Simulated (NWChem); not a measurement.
## Total energies of ethylene glycol (C2H6O2)

SMILES: C(CO)O
```xyz
10

O      1.3394    -0.5140     0.0167
C      0.6212     0.6720    -0.2370
C     -0.8180     0.2591    -0.4526
O     -1.3084    -0.4350     0.6556
H      2.2021    -0.2896     0.3758
H      0.6709     1.3635     0.6262
H      1.0037     1.2079    -1.1282
H     -1.4438     1.1528    -0.6069
H     -0.8765    -0.3479    -1.3802
H     -0.6229    -1.0811     0.8715
```
Charge 0, spin multiplicity 1.

Program: NWChem. Structure: optimised with PBE0/def2-SVP, a minimum by its harmonic frequencies. It is one conformer; others weren't searched.

Basis set: cc-pVDZ (86 functions).

| method | total energy (Ha) | relative cost |
|---|---|---|
| RHF | -228.95191 | 1 |
| MP2 | -229.61271 | under 3 |
| B2PLYP | -230.03561 | 4 |
| PBE | -229.98745 | under 3 |
| B3LYP | -230.26054 | under 3 |
| LC-wPBE (omega 0.3 per bohr) | -230.07486 | 10 |
| CCSD(T) | -229.66806 | 50 |

Total energies of different functionals aren't comparable as a measure of quality: only differences taken within one method are. Relative cost: rough, from shared machines, SCF included, RHF = 1.

The correlated methods keep 4 core orbitals frozen. B3LYP has NWChem's definition, with VWN1-RPA local correlation. GW and range-separated runs recompute their integrals, the others keep them in memory, which bears on the times. Coupled-cluster values serve here as a point of comparison, not as the truth.
